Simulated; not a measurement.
Working through an atomisation energy of C2H4BF, SMILES FB1CC1

Computed with the program's Python interface.

Run as a notebook:

```python
from collections import Counter

import dft as az
```

```python
def energy(molecule, charge=0, unpaired=0):
    calc = molecule.calculation().basis(gaussian="def2-SVP").functional("pbe")
    if charge:
        calc = calc.charge(charge)
    if unpaired:
        calc = calc.spin("collinear", total=unpaired)
    return calc.run().report["free_energy_ev"]
```

```python
geometry_ang = [
    ("F", (-2.3278, 0.5248, 0.3464)),
    ("B", (-0.9901, 0.2289, 0.1354)),
    ("C", (0.549, 0.5978, 0.045)),
    ("C", (0.2812, -0.7935, -0.1841)),
    ("H", (0.8508, 1.1788, -0.8605)),
    ("H", (1.0285, 0.8299, 1.05)),
    ("H", (0.2544, -1.1335, -1.2357)),
    ("H", (0.4461, -1.4905, 0.6478)),
]
molecule = az.Crystal.molecule()
for symbol, xyz in geometry_ang:
    molecule = molecule.atom(symbol, xyz)
```

```python
# unpaired electrons of the ground-state atoms
unpaired = {"F": 1, "B": 1, "C": 2, "H": 1}
counts = Counter(site.symbol for site in molecule.cartesian_sites)
atom_energy = {s: energy(az.Crystal.molecule().atom(s, (0, 0, 0)), 0, unpaired[s]) for s in counts}
whole = energy(molecule, 0, 0)
for s, e in atom_energy.items():
    print(f"{s:2s} x{counts[s]}  {e:14.5f} eV")
print(f"C2H4BF: {whole:.5f} eV")
split = sum(counts[s] * e for s, e in atom_energy.items()) - whole
print(f"atomisation energy (no zero-point term): {split:.3f} eV, {split / sum(counts.values()):.3f} eV an atom")
```

    F  x1     -2708.61479 eV
    B  x1      -668.89754 eV
    C  x2     -1027.26350 eV
    H  x4       -13.56840 eV
    C2H4BF: -5520.80162 eV
    atomisation energy (no zero-point term): 34.489 eV, 4.311 eV an atom

34.489 eV from the electronic energies, without the zero-point term.

Total energies depend on the basis set; only differences at equal settings carry meaning. The geometry is a force-field or estimated start, not a minimum of this method, and the basis set is short of its limit. All parts are taken at fixed geometry, without zero-point energy. This functional overbinds, so such energies come out a few per cent too high (LDA far more). It ran for 2.7 s on 1 thread of Arm Neoverse V1, on a shared host, peak memory 0.16 GiB.

(Lines on the test bed's own set-up are left out of the output.)
